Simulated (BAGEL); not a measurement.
# A workflow on GeSiH4O2 (SMILES [OH][Ge][O][SiH3])

Wanted: a single-point energy (HF/cc-pVDZ), then the energy (NEVPT2(2,2)/cc-pVDZ) of GeSiH4O2. 

The results are computed with BAGEL 1.2.2.

1 further run of the same task is left out (set aside as unsound or not needed).

## (1) The structure to begin with

The species is GeSiH4O2 (8 atoms), meant as a singlet with charge 0. SMILES: `[OH][Ge][O][SiH3]`. The O1–Ge2 distance was set to 2.396 Å, away from the relaxed value.

Bond lengths: Ge2–O3 1.800 Å, O3–Si4 1.640 Å, O1–H5 0.964 Å, Si4–H6 1.486 Å, Si4–H7 1.490 Å, Si4–H8 1.486 Å. Angles: Ge2–O3–Si4 137.6°, O3–Si4–H6 109.6°, O3–Si4–H7 110.8°, O3–Si4–H8 109.6°, H6–Si4–H7 108.8°, H6–Si4–H8 109.2°, H7–Si4–H8 108.8°. A long bond or contact: O1–Ge2 2.396 Å.

## (2) A single-point energy at HF/cc-pVDZ (density fitting with svp-jkfit) (run 1)

Input file calc.json:

```json
{ "bagel" : [

{
  "title" : "molecule",
  "basis" : "cc-pvdz.json",
  "df_basis" : "svp-jkfit",
  "angstrom" : false,
  "geometry" : [
    { "atom" : "O", "xyz" : [     2.52328704,     5.79441619,     0.76595891 ] },
    { "atom" : "Ge", "xyz" : [     3.06872625,     1.70566680,    -1.09868677 ] },
    { "atom" : "O", "xyz" : [     0.15930391,     0.37832317,     0.05858151 ] },
    { "atom" : "Si", "xyz" : [    -1.35134315,    -2.32266238,    -0.10695850 ] },
    { "atom" : "H", "xyz" : [     0.96823142,     5.93047647,     1.70534177 ] },
    { "atom" : "H", "xyz" : [    -3.86637965,    -1.92374119,    -1.28973808 ] },
    { "atom" : "H", "xyz" : [     0.09184069,    -4.18517645,    -1.64916399 ] },
    { "atom" : "H", "xyz" : [    -1.70226529,    -3.36522428,     2.47610814 ] }
  ]
},

{
  "title" : "hf"
},

{
  "title" : "print",
  "file" : "orbitals.molden",
  "orbitals" : true
}

]}
```

The basis set cc-pVDZ is read from a file made from the Basis Set Exchange's data (not shown).

Launch:

```console
$ BAGEL_NUM_THREADS=1 BAGEL calc.json > calc.out
```

Log:

```text
* using 1 threads per process

  ===============================================================
  ===============================================================

  *** Geometry ***

  { "atom" : "O", "xyz" : [      2.523287,      5.794416,      0.765959 ] },
  { "atom" : "Ge", "xyz" : [      3.068726,      1.705667,     -1.098687 ] },
  { "atom" : "O", "xyz" : [      0.159304,      0.378323,      0.058582 ] },
  { "atom" : "Si", "xyz" : [     -1.351343,     -2.322662,     -0.106958 ] },
  { "atom" : "H", "xyz" : [      0.968231,      5.930476,      1.705342 ] },
  { "atom" : "H", "xyz" : [     -3.866380,     -1.923741,     -1.289738 ] },
  { "atom" : "H", "xyz" : [      0.091841,     -4.185176,     -1.649164 ] },
  { "atom" : "H", "xyz" : [     -1.702265,     -3.365224,      2.476108 ] },

  Number of auxiliary basis functions:      620

  Since a DF basis is specified, we compute 2- and 3-index integrals:
    o Being stored without compression. Storage requirement is 0.043 GB

  Number of basis functions:       93
  Number of electrons      :       66

    * METHOD: MOLECULE                             0.47

  *** RHF ***

  === Nuclear Repulsion ===
   314.3867231432

      * DIIS with orbital gradients will be used.

  === RHF iteration (cc-pvdz.json) ===
      0      -2515.84995345          0.02019986           0.20
      1      -2515.66799674          0.03053060           0.19
      2      -2516.30948438          0.00407350           0.19
      3      -2516.32233387          0.00180493           0.19
      4      -2516.32645383          0.00050980           0.19
      5      -2516.32710494          0.00022495           0.19
      6      -2516.32730502          0.00010384           0.19
      7      -2516.32735339          0.00002358           0.19
      8      -2516.32735516          0.00001337           0.19
      9      -2516.32735538          0.00000470           0.19
     10      -2516.32735543          0.00000183           0.19
     11      -2516.32735543          0.00000075           0.19
     12      -2516.32735543          0.00000025           0.19
     13      -2516.32735543          0.00000008           0.18
     14      -2516.32735543          0.00000003           0.18
     15      -2516.32735543          0.00000002           0.19
     16      -2516.32735543          0.00000001           0.18
     17      -2516.32735543          0.00000000           0.18
    * SCF iteration converged.

    * Permanent dipole moment:
           (   -0.015455,     1.658418,     0.639014) a.u.

    * METHOD: HF                                   3.74

    * METHOD: PRINT                                0.02

  ===============================================================
```

Run time: 4.5 s. Hardware: 1 thread of Arm Neoverse V1, shared host; peak memory 0.18 GiB.

## (3) A single-point energy at NEVPT2(2,2)/cc-pVDZ (density fitting with svp-jkfit) (run 2)

Input file input.json:

```json
{ "bagel" : [

{
  "title" : "molecule",
  "basis" : "cc-pvdz.json",
  "df_basis" : "svp-jkfit",
  "geometry" : [
    { "atom" : "O", "xyz" : [     2.52328704,     5.79441619,     0.76595891 ] },
    { "atom" : "Ge", "xyz" : [     3.06872625,     1.70566680,    -1.09868677 ] },
    { "atom" : "O", "xyz" : [     0.15930391,     0.37832317,     0.05858151 ] },
    { "atom" : "Si", "xyz" : [    -1.35134315,    -2.32266238,    -0.10695850 ] },
    { "atom" : "H", "xyz" : [     0.96823142,     5.93047647,     1.70534177 ] },
    { "atom" : "H", "xyz" : [    -3.86637965,    -1.92374119,    -1.28973808 ] },
    { "atom" : "H", "xyz" : [     0.09184069,    -4.18517645,    -1.64916399 ] },
    { "atom" : "H", "xyz" : [    -1.70226529,    -3.36522428,     2.47610814 ] }
  ]
},

{
  "title" : "hf",
  "charge" : 0
},

{
  "title" : "casscf",
  "nstate" : 1,
  "nact" : 2,
  "nclosed" : 32,
  "charge" : 0,
  "active" : [33, 35],
  "maxiter" : 200,
  "natocc" : "true"
},

{
  "title" : "nevpt2",
  "nstate" : 1,
  "nact" : 2,
  "nclosed" : 32,
  "charge" : 0,
  "active" : [33, 35],
  "maxiter" : 200,
  "natocc" : "true",
  "ncore" : 16
},

{
  "title" : "print",
  "file" : "orbitals.molden",
  "orbitals" : "true"
}

]}
```

The basis set cc-pVDZ is read from a file made from the Basis Set Exchange's data (not shown).

Launch:

```console
$ BAGEL_NUM_THREADS=1 BAGEL input.json > input.out
```

Log:

```text
* using 1 threads per process

  ===============================================================
  ===============================================================

  *** Geometry ***

  { "atom" : "O", "xyz" : [      2.523287,      5.794416,      0.765959 ] },
  { "atom" : "Ge", "xyz" : [      3.068726,      1.705667,     -1.098687 ] },
  { "atom" : "O", "xyz" : [      0.159304,      0.378323,      0.058582 ] },
  { "atom" : "Si", "xyz" : [     -1.351343,     -2.322662,     -0.106958 ] },
  { "atom" : "H", "xyz" : [      0.968231,      5.930476,      1.705342 ] },
  { "atom" : "H", "xyz" : [     -3.866380,     -1.923741,     -1.289738 ] },
  { "atom" : "H", "xyz" : [      0.091841,     -4.185176,     -1.649164 ] },
  { "atom" : "H", "xyz" : [     -1.702265,     -3.365224,      2.476108 ] },

  Number of auxiliary basis functions:      620

  Since a DF basis is specified, we compute 2- and 3-index integrals:
    o Being stored without compression. Storage requirement is 0.043 GB

  Number of basis functions:       93
  Number of electrons      :       66

    * METHOD: MOLECULE                             0.48

  *** RHF ***

  === Nuclear Repulsion ===
   314.3867231432

      * DIIS with orbital gradients will be used.

  === RHF iteration (cc-pvdz.json) ===
      0      -2515.84995345          0.02019986           0.20
      1      -2515.66799674          0.03053060           0.20
      2      -2516.30948438          0.00407350           0.19
      3      -2516.32233387          0.00180493           0.19
      4      -2516.32645383          0.00050980           0.19
      5      -2516.32710494          0.00022495           0.19
      6      -2516.32730502          0.00010384           0.19
      7      -2516.32735339          0.00002358           0.19
      8      -2516.32735516          0.00001337           0.19
      9      -2516.32735538          0.00000470           0.19
     10      -2516.32735543          0.00000183           0.19
     11      -2516.32735543          0.00000075           0.19
     12      -2516.32735543          0.00000025           0.19
     13      -2516.32735543          0.00000008           0.19
     14      -2516.32735543          0.00000003           0.19
     15      -2516.32735543          0.00000002           0.19
     16      -2516.32735543          0.00000001           0.19
     17      -2516.32735543          0.00000000           0.19
    * SCF iteration converged.

    * Permanent dipole moment:
           (   -0.015455,     1.658418,     0.639014) a.u.

    * METHOD: HF                                   3.82

  ---------------------------
      CASSCF calculation
  ---------------------------

    ==== Active orbitals : =====
         Orbital 33
         Orbital 35
    ============================

    * nstate   :      1
    * nclosed  :     32
    * nact     :      2
    * nvirt    :     59
  === CASSCF iteration (cc-pvdz.json) ===

    * Using the second-order algorithm

      0  0     -2516.33207822     1.35e-03      0.05

      1  0     -2516.35305264     2.03e-03      0.91

      2  0     -2516.35719506     1.02e-03      1.04

      3  0     -2516.35792692     8.41e-04      1.03

      4  0     -2516.35821613     5.79e-04      1.05

      5  0     -2516.35833564     3.76e-04      1.03

      6  0     -2516.35838380     2.38e-04      1.05

      7  0     -2516.35840282     1.49e-04      1.03

      8  0     -2516.35841023     9.29e-05      1.05

      9  0     -2516.35841310     5.76e-05      1.04

     10  0     -2516.35841420     3.57e-05      1.05

     11  0     -2516.35841462     2.21e-05      1.04

     12  0     -2516.35841478     1.36e-05      1.06

     13  0     -2516.35841484     8.43e-06      1.03

     14  0     -2516.35841486     5.20e-06      1.06

     15  0     -2516.35841487     3.21e-06      1.02

     16  0     -2516.35841488     1.98e-06      1.05

     17  0     -2516.35841488     1.22e-06      1.02

     18  0     -2516.35841488     7.56e-07      1.05

     19  0     -2516.35841488     4.67e-07      0.98

     20  0     -2516.35841488     2.88e-07      1.00

     21  0     -2516.35841488     1.78e-07      0.94

     22  0     -2516.35841488     1.10e-07      0.94

     23  0     -2516.35841488     6.77e-08      0.88

     24  0     -2516.35841488     4.18e-08      0.85

     25  0     -2516.35841488     2.58e-08      0.83

     26  0     -2516.35841488     1.59e-08      0.80

     27  0     -2516.35841488     9.83e-09      0.78

    * Second-order optimization converged. *

     guess   0:   closed 1.                   open ..

  === FCI iteration ===

      0  0     -2516.32304544     8.53e-02      0.00
      1  0     -2516.35670182     1.50e-02      0.00
      2  0 *   -2516.35841488     1.05e-15      0.00

     * ci vector, state   0, <S^2> = 0.0000
       2.     0.9787921801
       .2    -0.2048557253

    * METHOD: CASSCF                              27.06

    * freezing 16 orbitals

  === DF-NEVPT2 calculation ===

    * 3-index integral transformation done
    * assembly done

      NEVPT2 correlation energy:   -0.5468198445      0.26

          (+0)     -0.4408661613
          (+0)'    -0.0426997196
          (+1)     -0.0145030075
          (+1)'    -0.0000000000
          (+2)     -0.0011045042
          (-1)     -0.0438019844
          (-1)'     0.0000000000
          (-2)     -0.0038444674

      NEVPT2 total energy:       -2516.9052347236

    * METHOD: NEVPT2                               0.55

    * METHOD: PRINT                                0.02

  ===============================================================
```

Wall time 32 s (1 thread of Arm Neoverse V1, shared host); peak memory 0.19 GiB.

## (4) Outcome

| quantity | value |
| --- | --- |
| run 1, HF/cc-pVDZ: total energy | -2516.32736 Eh |
| run 1, HF/cc-pVDZ: dipole moment | 4.52 D |
| run 1, HF/cc-pVDZ: HOMO energy | -9.92 eV |
| run 1, HF/cc-pVDZ: LUMO energy | 0.18 eV |
| run 1, HF/cc-pVDZ: HOMO–LUMO gap | 10.10 eV |
| run 2, NEVPT2(2,2)/cc-pVDZ: total energy | -2516.90523 Eh |
